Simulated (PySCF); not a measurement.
# BeAt with other numerical set-ups

Aim: see how much the energy and properties of BeAt depend on the numerical set-up.

Method: method and basis as typed in the scripts; program: PySCF 2.14.0.

2 further runs of the same task are left out: 2 that didn't finish.

**1. The starting structure**

BeAt: 2 atoms, charge 0, spin multiplicity 2.

Bond lengths: Be1–At2 2.551 Å.

**2. Base script**

The input, input.py:

```python
from pyscf import gto, dft

mol = gto.M(
    atom='Be 0 0 0; At 0 0 2.551',
    basis='def2-tzvpp',
    ecp={'At': 'def2-tzvpp'},
    charge=0,
    spin=1,
    verbose=3,
)
mf = dft.UKS(mol, xc='hcth407')
mf.kernel()
mf.mulliken_pop()
mf.dip_moment()
print('orbital energies (hartree):', [e[max(0, n-3):n+3].round(4) for e, n in zip(mf.mo_energy, mol.nelec)])
```

Launch:

```sh
$ OMP_NUM_THREADS=1 python input.py
```

Its log is not repeated here.

Base result: E(SCF) = -277.881743 Eh, ⟨S²⟩ = 0.753, μ = 1.15 D.

The bond length is a typed value, not an optimised one.

**3. Integration grid 4**

Variant 1 changes integration grid: default → 4.

input.py, as its differences from that of step 2:

```diff
@@ -11,2 +11,3 @@
 mf = dft.UKS(mol, xc='hcth407')
+mf.grids.level = 4
 mf.kernel()
```

Launch:

```sh
$ OMP_NUM_THREADS=1 python input.py
```

Log:

```text
[lines on the frontier levels of each cycle are left out]
converged SCF energy = -277.88190919607  <S^2> = 0.75255425  2S+1 = 2.0025526
 ** Mulliken pop       alpha | beta **
pop of  0 Be 1s        0.51559 | 0.50431
pop of  0 Be 2s        0.46878 | 0.48421
pop of  0 Be 3s        0.45333 | 0.18754
pop of  0 Be 4s        0.42456 | 0.09945
pop of  0 Be 5s        0.05113 | 0.02026
pop of  0 Be 2px       0.03177 | 0.02376
pop of  0 Be 2py       0.03177 | 0.02376
pop of  0 Be 2pz       0.24839 | 0.06338
pop of  0 Be 3px       0.00027 | 0.00021
pop of  0 Be 3py       0.00027 | 0.00021
pop of  0 Be 3pz       0.00243 | 0.00058
pop of  0 Be 4px       0.01779 | 0.02149
pop of  0 Be 4py       0.01779 | 0.02149
pop of  0 Be 4pz       0.05356 | -0.00409
pop of  0 Be 3dxy      0.00000 | 0.00000
pop of  0 Be 3dyz      0.00549 | 0.00702
pop of  0 Be 3dz^2     0.00610 | 0.00780
pop of  0 Be 3dxz      0.00549 | 0.00702
pop of  0 Be 3dx2-y2    0.00000 | 0.00000
pop of  1 At 5s        0.03079 | 0.03080
pop of  1 At 6s       -0.34234 | -0.34241
pop of  1 At 7s        1.00123 | 1.00128
pop of  1 At 8s        0.34103 | 0.34176
pop of  1 At 9s        0.63562 | 0.63593
pop of  1 At 10s        0.32431 | 0.32205
pop of  1 At 5px      -0.18718 | -0.18723
pop of  1 At 5py      -0.18718 | -0.18723
pop of  1 At 5pz      -0.18523 | -0.18071
pop of  1 At 6px       1.17679 | 1.17691
pop of  1 At 6py       1.17679 | 1.17691
pop of  1 At 6pz       1.17336 | 1.16580
pop of  1 At 7px       0.23963 | 0.24046
pop of  1 At 7py       0.23963 | 0.24046
pop of  1 At 7pz       0.21977 | 0.16988
pop of  1 At 8px       0.48798 | 0.48771
pop of  1 At 8py       0.48798 | 0.48771
pop of  1 At 8pz       0.44004 | 0.33836
pop of  1 At 9px       0.22631 | 0.22874
pop of  1 At 9py       0.22631 | 0.22874
pop of  1 At 9pz       0.13116 | 0.14671
pop of  1 At 5dxy      0.90587 | 0.90607
pop of  1 At 5dyz      0.90476 | 0.90581
pop of  1 At 5dz^2     0.90439 | 0.90573
pop of  1 At 5dxz      0.90476 | 0.90581
pop of  1 At 5dx2-y2    0.90587 | 0.90607
pop of  1 At 6dxy      0.09098 | 0.09078
pop of  1 At 6dyz      0.09209 | 0.09102
pop of  1 At 6dz^2     0.09335 | 0.09155
pop of  1 At 6dxz      0.09209 | 0.09102
pop of  1 At 6dx2-y2    0.09098 | 0.09078
pop of  1 At 7dxy      0.00314 | 0.00315
pop of  1 At 7dyz      0.00386 | 0.00389
pop of  1 At 7dz^2     0.00732 | 0.00883
pop of  1 At 7dxz      0.00386 | 0.00389
pop of  1 At 7dx2-y2    0.00314 | 0.00315
pop of  1 At 5f-3      0.00000 | 0.00000
pop of  1 At 5f-2      0.00000 | 0.00000
pop of  1 At 5f-1      0.00042 | 0.00020
pop of  1 At 5f+0      0.00127 | 0.00094
pop of  1 At 5f+1      0.00042 | 0.00020
pop of  1 At 5f+2      0.00000 | 0.00000
pop of  1 At 5f+3      0.00000 | 0.00000
pop of  1 At 6f-3      0.00000 | 0.00000
pop of  1 At 6f-2      0.00000 | 0.00000
pop of  1 At 6f-1      0.00002 | 0.00001
pop of  1 At 6f+0      0.00006 | 0.00005
pop of  1 At 6f+1      0.00002 | 0.00001
pop of  1 At 6f+2      0.00000 | 0.00000
pop of  1 At 6f+3      0.00000 | 0.00000
In total            15.00000 | 14.00000
 ** Mulliken atomic charges   ( Nelec_alpha | Nelec_beta ) **
charge of  0Be =      0.19707  (     2.33452      1.46842 )
charge of  1At =     -0.19707  (    12.66548     12.53158 )
Dipole moment(X, Y, Z, Debye): -0.00000, -0.00000, -1.14893
orbital energies (hartree): [array([-0.2357, -0.2357, -0.2043, -0.0944, -0.0944, -0.0297]), array([-0.2965, -0.2333, -0.2333, -0.1892, -0.0861, -0.0861])]
```

It took 14 s on 1 thread of Arm Neoverse V1, shared host; peak memory 0.31 GiB.

This run: E(SCF) = -277.881909 Eh (-0.0045 eV from the base), ⟨S²⟩ = 0.753, μ = 1.15 D.

**4. Integration grid 6**

Variant 2 changes integration grid: default → 6.

input.py, as its differences from that of step 2:

```diff
@@ -11,2 +11,3 @@
 mf = dft.UKS(mol, xc='hcth407')
+mf.grids.level = 6
 mf.kernel()
```

Launch:

```sh
$ OMP_NUM_THREADS=1 python input.py
```

Log:

```text
[lines on the frontier levels of each cycle are left out]
converged SCF energy = -277.881914345416  <S^2> = 0.75255426  2S+1 = 2.0025526
 ** Mulliken pop       alpha | beta **
pop of  0 Be 1s        0.51559 | 0.50431
pop of  0 Be 2s        0.46878 | 0.48421
pop of  0 Be 3s        0.45333 | 0.18754
pop of  0 Be 4s        0.42456 | 0.09945
pop of  0 Be 5s        0.05113 | 0.02026
pop of  0 Be 2px       0.03177 | 0.02376
pop of  0 Be 2py       0.03177 | 0.02376
pop of  0 Be 2pz       0.24840 | 0.06338
pop of  0 Be 3px       0.00027 | 0.00021
pop of  0 Be 3py       0.00027 | 0.00021
pop of  0 Be 3pz       0.00243 | 0.00058
pop of  0 Be 4px       0.01779 | 0.02149
pop of  0 Be 4py       0.01779 | 0.02149
pop of  0 Be 4pz       0.05356 | -0.00409
pop of  0 Be 3dxy      0.00000 | 0.00000
pop of  0 Be 3dyz      0.00549 | 0.00702
pop of  0 Be 3dz^2     0.00610 | 0.00780
pop of  0 Be 3dxz      0.00549 | 0.00702
pop of  0 Be 3dx2-y2    0.00000 | 0.00000
pop of  1 At 5s        0.03079 | 0.03080
pop of  1 At 6s       -0.34233 | -0.34240
pop of  1 At 7s        1.00118 | 1.00123
pop of  1 At 8s        0.34108 | 0.34180
pop of  1 At 9s        0.63561 | 0.63591
pop of  1 At 10s        0.32432 | 0.32206
pop of  1 At 5px      -0.18718 | -0.18724
pop of  1 At 5py      -0.18718 | -0.18724
pop of  1 At 5pz      -0.18523 | -0.18071
pop of  1 At 6px       1.17679 | 1.17691
pop of  1 At 6py       1.17679 | 1.17691
pop of  1 At 6pz       1.17336 | 1.16580
pop of  1 At 7px       0.23962 | 0.24046
pop of  1 At 7py       0.23962 | 0.24046
pop of  1 At 7pz       0.21976 | 0.16987
pop of  1 At 8px       0.48799 | 0.48772
pop of  1 At 8py       0.48799 | 0.48772
pop of  1 At 8pz       0.44005 | 0.33836
pop of  1 At 9px       0.22630 | 0.22873
pop of  1 At 9py       0.22630 | 0.22873
pop of  1 At 9pz       0.13116 | 0.14671
pop of  1 At 5dxy      0.90587 | 0.90607
pop of  1 At 5dyz      0.90476 | 0.90581
pop of  1 At 5dz^2     0.90439 | 0.90573
pop of  1 At 5dxz      0.90476 | 0.90581
pop of  1 At 5dx2-y2    0.90587 | 0.90607
pop of  1 At 6dxy      0.09098 | 0.09078
pop of  1 At 6dyz      0.09209 | 0.09102
pop of  1 At 6dz^2     0.09335 | 0.09155
pop of  1 At 6dxz      0.09209 | 0.09102
pop of  1 At 6dx2-y2    0.09098 | 0.09078
pop of  1 At 7dxy      0.00314 | 0.00315
pop of  1 At 7dyz      0.00386 | 0.00389
pop of  1 At 7dz^2     0.00732 | 0.00883
pop of  1 At 7dxz      0.00386 | 0.00389
pop of  1 At 7dx2-y2    0.00314 | 0.00315
pop of  1 At 5f-3      0.00000 | 0.00000
pop of  1 At 5f-2      0.00000 | 0.00000
pop of  1 At 5f-1      0.00042 | 0.00020
pop of  1 At 5f+0      0.00127 | 0.00094
pop of  1 At 5f+1      0.00042 | 0.00020
pop of  1 At 5f+2      0.00000 | 0.00000
pop of  1 At 5f+3      0.00000 | 0.00000
pop of  1 At 6f-3      0.00000 | 0.00000
pop of  1 At 6f-2      0.00000 | 0.00000
pop of  1 At 6f-1      0.00002 | 0.00001
pop of  1 At 6f+0      0.00006 | 0.00005
pop of  1 At 6f+1      0.00002 | 0.00001
pop of  1 At 6f+2      0.00000 | 0.00000
pop of  1 At 6f+3      0.00000 | 0.00000
In total            15.00000 | 14.00000
 ** Mulliken atomic charges   ( Nelec_alpha | Nelec_beta ) **
charge of  0Be =      0.19706  (     2.33452      1.46842 )
charge of  1At =     -0.19706  (    12.66548     12.53158 )
Dipole moment(X, Y, Z, Debye): -0.00000, -0.00000, -1.14885
orbital energies (hartree): [array([-0.2357, -0.2357, -0.2043, -0.0944, -0.0944, -0.0297]), array([-0.2965, -0.2333, -0.2333, -0.1892, -0.0861, -0.0861])]
```

It took 35 s on 1 thread of Arm Neoverse V1, shared host; peak memory 0.35 GiB.

Outcome: E(SCF) = -277.881914 Eh (-0.0047 eV from the base), ⟨S²⟩ = 0.753, μ = 1.15 D.

**5. Cartesian functions on**

Variant 3 changes Cartesian functions: off → on.

input.py, as its differences from that of step 2:

```diff
@@ -8,2 +8,3 @@
     spin=1,
+    cart=True,
     verbose=3,
```

Launch:

```sh
$ OMP_NUM_THREADS=1 python input.py
```

Log:

```text
converged SCF energy = -277.883008042217  <S^2> = 0.75309578  2S+1 = 2.0030934
 ** Mulliken pop       alpha | beta **
pop of  0 Be 1s        0.51574 | 0.50487
pop of  0 Be 2s        0.46680 | 0.48003
pop of  0 Be 3s        0.48029 | 0.15117
pop of  0 Be 4s        0.31663 | 0.22450
pop of  0 Be 5s        0.07887 | -0.00876
pop of  0 Be 2px       0.03226 | 0.02338
pop of  0 Be 2py       0.03226 | 0.02338
pop of  0 Be 2pz       0.24944 | 0.06191
pop of  0 Be 3px       0.00027 | 0.00021
pop of  0 Be 3py       0.00027 | 0.00021
pop of  0 Be 3pz       0.00244 | 0.00058
pop of  0 Be 4px       0.01773 | 0.01936
pop of  0 Be 4py       0.01773 | 0.01936
pop of  0 Be 4pz       0.05321 | -0.00575
pop of  0 Be 3dxx      0.01184 | -0.02231
pop of  0 Be 3dxy      0.00000 | 0.00000
pop of  0 Be 3dxz      0.00566 | 0.00702
pop of  0 Be 3dyy      0.01184 | -0.02231
pop of  0 Be 3dyz      0.00566 | 0.00702
pop of  0 Be 3dzz      0.03640 | -0.00165
pop of  1 At 5s        0.03147 | 0.03146
pop of  1 At 6s       -0.34746 | -0.34744
pop of  1 At 7s        0.98725 | 0.98694
pop of  1 At 8s        0.35130 | 0.35242
pop of  1 At 9s        0.54673 | 0.55055
pop of  1 At 10s        0.71116 | 0.68390
pop of  1 At 5px      -0.18827 | -0.18836
pop of  1 At 5py      -0.18827 | -0.18836
pop of  1 At 5pz      -0.18620 | -0.18151
pop of  1 At 6px       1.17978 | 1.17984
pop of  1 At 6py       1.17978 | 1.17984
pop of  1 At 6pz       1.17608 | 1.16803
pop of  1 At 7px       0.23431 | 0.23537
pop of  1 At 7py       0.23431 | 0.23537
pop of  1 At 7pz       0.21587 | 0.16500
pop of  1 At 8px       0.44714 | 0.45126
pop of  1 At 8py       0.44714 | 0.45126
pop of  1 At 8pz       0.39168 | 0.33623
pop of  1 At 9px       0.23514 | 0.23860
pop of  1 At 9py       0.23514 | 0.23860
pop of  1 At 9pz       0.13981 | 0.13757
pop of  1 At 5dxx      0.60054 | 0.60044
pop of  1 At 5dxy      0.90573 | 0.90591
pop of  1 At 5dxz      0.90461 | 0.90565
pop of  1 At 5dyy      0.60054 | 0.60044
pop of  1 At 5dyz      0.90461 | 0.90565
pop of  1 At 5dzz      0.59752 | 0.59865
pop of  1 At 6dxx      0.03418 | 0.03329
pop of  1 At 6dxy      0.09114 | 0.09095
pop of  1 At 6dxz      0.09226 | 0.09119
pop of  1 At 6dyy      0.03418 | 0.03329
pop of  1 At 6dyz      0.09226 | 0.09119
pop of  1 At 6dzz      0.04079 | 0.03648
pop of  1 At 7dxx     -0.06340 | -0.05946
pop of  1 At 7dxy      0.00313 | 0.00314
pop of  1 At 7dxz      0.00385 | 0.00388
pop of  1 At 7dyy     -0.06340 | -0.05946
pop of  1 At 7dyz      0.00385 | 0.00388
pop of  1 At 7dzz     -0.06085 | -0.03968
pop of  1 At 5fxxx     0.01460 | 0.01574
pop of  1 At 5fxxy     0.00487 | 0.00525
pop of  1 At 5fxxz     0.00118 | -0.00313
pop of  1 At 5fxyy     0.00487 | 0.00525
pop of  1 At 5fxyz     0.00000 | 0.00000
pop of  1 At 5fxzz     0.01659 | 0.01223
pop of  1 At 5fyyy     0.01460 | 0.01574
pop of  1 At 5fyyz     0.00118 | -0.00313
pop of  1 At 5fyzz     0.01659 | 0.01223
pop of  1 At 5fzzz     0.03713 | 0.01744
pop of  1 At 6fxxx    -0.00092 | -0.00076
pop of  1 At 6fxxy    -0.00031 | -0.00025
pop of  1 At 6fxxz    -0.00062 | -0.00055
pop of  1 At 6fxyy    -0.00031 | -0.00025
pop of  1 At 6fxyz     0.00000 | 0.00000
pop of  1 At 6fxzz     0.00043 | 0.00040
pop of  1 At 6fyyy    -0.00092 | -0.00076
pop of  1 At 6fyyz    -0.00062 | -0.00055
pop of  1 At 6fyzz     0.00043 | 0.00040
pop of  1 At 6fzzz     0.00049 | 0.00052
In total            15.00000 | 14.00000
 ** Mulliken atomic charges   ( Nelec_alpha | Nelec_beta ) **
charge of  0Be =      0.20245  (     2.33536      1.46219 )
charge of  1At =     -0.20245  (    12.66464     12.53781 )
Dipole moment(X, Y, Z, Debye): -0.00000, -0.00000, -1.16515
orbital energies (hartree): [array([-0.2358, -0.2358, -0.2049, -0.0954, -0.0954, -0.0308]), array([-0.2966, -0.2334, -0.2334, -0.1909, -0.0825, -0.0825])]
```

Wall time 6.6 s (1 thread of Arm Neoverse V1, shared host).

This run: E(SCF) = -277.883008 Eh (-0.0344 eV from the base), ⟨S²⟩ = 0.753, μ = 1.17 D.

**6. Core potential off**

Variant 4 changes core potential: on → off. The core potential changes with it: totals don't compare.

The input, input.py:

```python
from pyscf import gto, dft

mol = gto.M(
    atom='Be 0 0 0; At 0 0 2.551',
    basis='def2-tzvpp',
    charge=0,
    spin=1,
    verbose=3,
)
mf = dft.UKS(mol, xc='hcth407')
mf.kernel()
mf.analyze()
print('orbital energies (hartree):', [e[max(0, n-3):n+3].round(4) for e, n in zip(mf.mo_energy, mol.nelec)])
```

Launch:

```sh
$ OMP_NUM_THREADS=1 python input.py
```

Log:

```text
WARN: ECP not specified. The basis set def2-tzvpp include an ECP. Recommended ECP: def2-TZVPP.

converged SCF energy = -4913.27973321668  <S^2> = 0.75759798  2S+1 = 2.0075836
**** MO energy ****
                             alpha | beta                alpha | beta
MO #1   energy= -413.042252481271  | -413.042241471599  occ= 1 | 1
MO #2   energy= -124.945054243391  | -124.945026689862  occ= 1 | 1
MO #3   energy= -124.888066303555  | -124.888060016859  occ= 1 | 1
MO #4   energy= -124.887697182447  | -124.887672932594  occ= 1 | 1
MO #5   energy= -114.183166086832  | -114.183147739301  occ= 1 | 1
MO #6   energy= -42.0117064900117  | -42.0116560250606  occ= 1 | 1
MO #7   energy= -33.9009908099933  | -33.9008750585847  occ= 1 | 1
MO #8   energy= -33.8182166359157  | -33.8181903275978  occ= 1 | 1
MO #9   energy= -33.8169059844183  | -33.8168101775651  occ= 1 | 1
MO #10  energy= -29.7098935783464  | -29.7097724087783  occ= 1 | 1
MO #11  energy= -29.6535448424225  | -29.6534661173164  occ= 1 | 1
MO #12  energy= -29.6520832494756  | -29.6518083236171  occ= 1 | 1
MO #13  energy= -29.5792280324767  | -29.5791659092043  occ= 1 | 1
MO #14  energy= -29.5792264404886  | -29.5791644433494  occ= 1 | 1
MO #15  energy= -19.1589346916813  | -19.1588515824757  occ= 1 | 1
MO #16  energy= -19.1459960801626  | -19.1459500534979  occ= 1 | 1
MO #17  energy= -19.1445494451145  | -19.1443817342209  occ= 1 | 1
MO #18  energy= -19.1350978177808  | -19.1350368676726  occ= 1 | 1
MO #19  energy= -19.1350969134341  | -19.1350360623568  occ= 1 | 1
MO #20  energy= -19.1344973287083  | -19.1343536163369  occ= 1 | 1
MO #21  energy= -19.1344703890148  | -19.1343252019727  occ= 1 | 1
MO #22  energy= -13.8019949508174  | -13.8017565435137  occ= 1 | 1
MO #23  energy= -6.8489987354502   | -6.84842710898632  occ= 1 | 1
MO #24  energy= -6.76111994292213  | -6.76101525226077  occ= 1 | 1
MO #25  energy= -6.75720958290205  | -6.75670314348482  occ= 1 | 1
MO #26  energy= -3.93998951359471  | -3.93953101891621  occ= 1 | 1
MO #27  energy= -3.91690340503087  | -3.91664700657826  occ= 1 | 1
MO #28  energy= -3.88441623550584  | -3.88427572696765  occ= 1 | 1
MO #29  energy= -3.87784481010078  | -3.87731846486118  occ= 1 | 1
MO #30  energy= -3.83783705832778  | -3.83774315453566  occ= 1 | 1
MO #31  energy= -3.83783036835192  | -3.83773682403967  occ= 1 | 1
MO #32  energy= -3.18868214235446  | -3.18869145371829  occ= 1 | 1
MO #33  energy= -1.42144880707448  | -1.42039253583432  occ= 1 | 1
MO #34  energy= -1.39812554760775  | -1.39739167874008  occ= 1 | 1
MO #35  energy= -1.39144153684202  | -1.38798428915263  occ= 1 | 1
MO #36  energy= -1.37446201471314  | -1.37131108497439  occ= 1 | 1
MO #37  energy= -1.37421965766073  | -1.37113480288837  occ= 1 | 1
MO #38  energy= -1.36839106098396  | -1.3673849245041   occ= 1 | 1
MO #39  energy= -1.3683892175934   | -1.36738442143578  occ= 1 | 1
MO #40  energy= -0.71908670377595  | -0.706348490350319 occ= 1 | 1
MO #41  energy= -0.659651093570288 | -0.657967352034206 occ= 1 | 1
MO #42  energy= -0.65608009720857  | -0.645088136922022 occ= 1 | 1
MO #43  energy= -0.325789741228401 | -0.309740687188183 occ= 1 | 1
MO #44  energy= -0.203692689220787 | -0.19069949592466  occ= 1 | 1
MO #45  energy= -0.184209779120419 | -0.168833004153603 occ= 1 | 0
MO #46  energy= -0.177614160456973 | -0.152027801329836 occ= 0 | 0
MO #47  energy= -0.148087737156918 | -0.141818619742332 occ= 0 | 0
MO #48  energy= -0.116887042092879 | -0.111603398773643 occ= 0 | 0
MO #49  energy= -0.116679920669516 | -0.111223415512497 occ= 0 | 0
MO #50  energy= -0.0364731751260455 | -0.0277494250808061 occ= 0 | 0
MO #51  energy= -0.0321785122803966 | -0.0202897306218626 occ= 0 | 0
MO #52  energy= 0.0206701695091498 | 0.0126299380006216 occ= 0 | 0
MO #53  energy= 0.0454925586083803 | 0.0405187831875473 occ= 0 | 0
MO #54  energy= 0.0609593316097259 | 0.0603581916774783 occ= 0 | 0
MO #55  energy= 0.0686994049317757 | 0.0609565090370949 occ= 0 | 0
MO #56  energy= 0.0993939281319713 | 0.0951772840765024 occ= 0 | 0
MO #57  energy= 0.137287371681257  | 0.13968839861341   occ= 0 | 0
MO #58  energy= 0.141543031683727  | 0.13974808561607   occ= 0 | 0
MO #59  energy= 0.248484605196746  | 0.263313094316421  occ= 0 | 0
MO #60  energy= 0.288752354754055  | 0.31645799815352   occ= 0 | 0
MO #61  energy= 0.292427985840442  | 0.317925686373104  occ= 0 | 0
MO #62  energy= 0.311583067354909  | 0.319955367494778  occ= 0 | 0
MO #63  energy= 0.374731829848961  | 0.387347090064324  occ= 0 | 0
MO #64  energy= 0.383525067824117  | 0.400949730487097  occ= 0 | 0
MO #65  energy= 0.486504482640543  | 0.493540952151399  occ= 0 | 0
MO #66  energy= 4.97870041779502   | 4.97966595800978   occ= 0 | 0
MO #67  energy= 4.97876151267798   | 4.98655135434072   occ= 0 | 0
MO #68  energy= 5.27629454130521   | 5.27941836903503   occ= 0 | 0
MO #69  energy= 7.01839069940151   | 7.01698790463146   occ= 0 | 0

To work with the spin densities directly, `use mulliken_meta_spin()` only printing them here.

WARN: Weak orthogonality for localized orbitals 5.3285010582731965e-09

 ** Mulliken spin pop alpha/beta on meta-lowdin orthogonal AOs **
 ** Mulliken Spin Density (per atom)  **
spin density of  0 Be =      0.27066
spin density of  1 At =      0.72934

WARN: Weak orthogonality for localized orbitals 5.3285010582731965e-09

 ** Mulliken pop alpha/beta on meta-lowdin orthogonal AOs **
 ** Mulliken atomic charges   ( Nelec_alpha | Nelec_beta ) **
charge of  0Be =      0.51486  (     1.87790      1.60724 )
charge of  1At =     -0.51486  (    43.12210     42.39276 )
Dipole moment(X, Y, Z, Debye):  0.00000, -0.00000, -1.20164
orbital energies (hartree): [array([-0.3258, -0.2037, -0.1842, -0.1776, -0.1481, -0.1169]), array([-0.6451, -0.3097, -0.1907, -0.1688, -0.152 , -0.1418])]
```

Wall time 8.7 s (1 thread of Arm Neoverse V1, shared host).

The core potential (off) was meant as a poor choice, so the numbers below may not describe BeAt as the base run means it. Outcome: E(SCF) = -4913.279733 Eh, ⟨S²⟩ = 0.758, μ = 1.20 D.

No relativity is included for the heavy element.

**7. Comparison**

```
                             run  E(SCF) (hartree)  from base (eV)  gap, α spin (eV)  SCF dipole (D)  functions
                            base       -277.881743               0               n/a            1.15         69
              integration grid 4       -277.881909         -0.0045               n/a            1.15         69
              integration grid 6       -277.881914         -0.0047               n/a            1.15         69
          Cartesian functions on       -277.883008         -0.0344               n/a            1.17        n/a
core potential off (poor choice)      -4913.279733  not comparable              0.18            1.20         69
```

Wall time on 1 thread of Arm Neoverse V1, shared host, start-up included: base 10 s; integration grid 4 14 s; integration grid 6 35 s; Cartesian functions on 6.6 s; core potential off (poor choice) 8.7 s.

**Reading.** The largest comparable shift of the SCF energy, -0.034 eV, comes with the run “Cartesian functions on”. The dearest run is “integration grid 6”, at 35 s against 10 s. Rows marked «poor choice» come from settings spoiled on purpose.
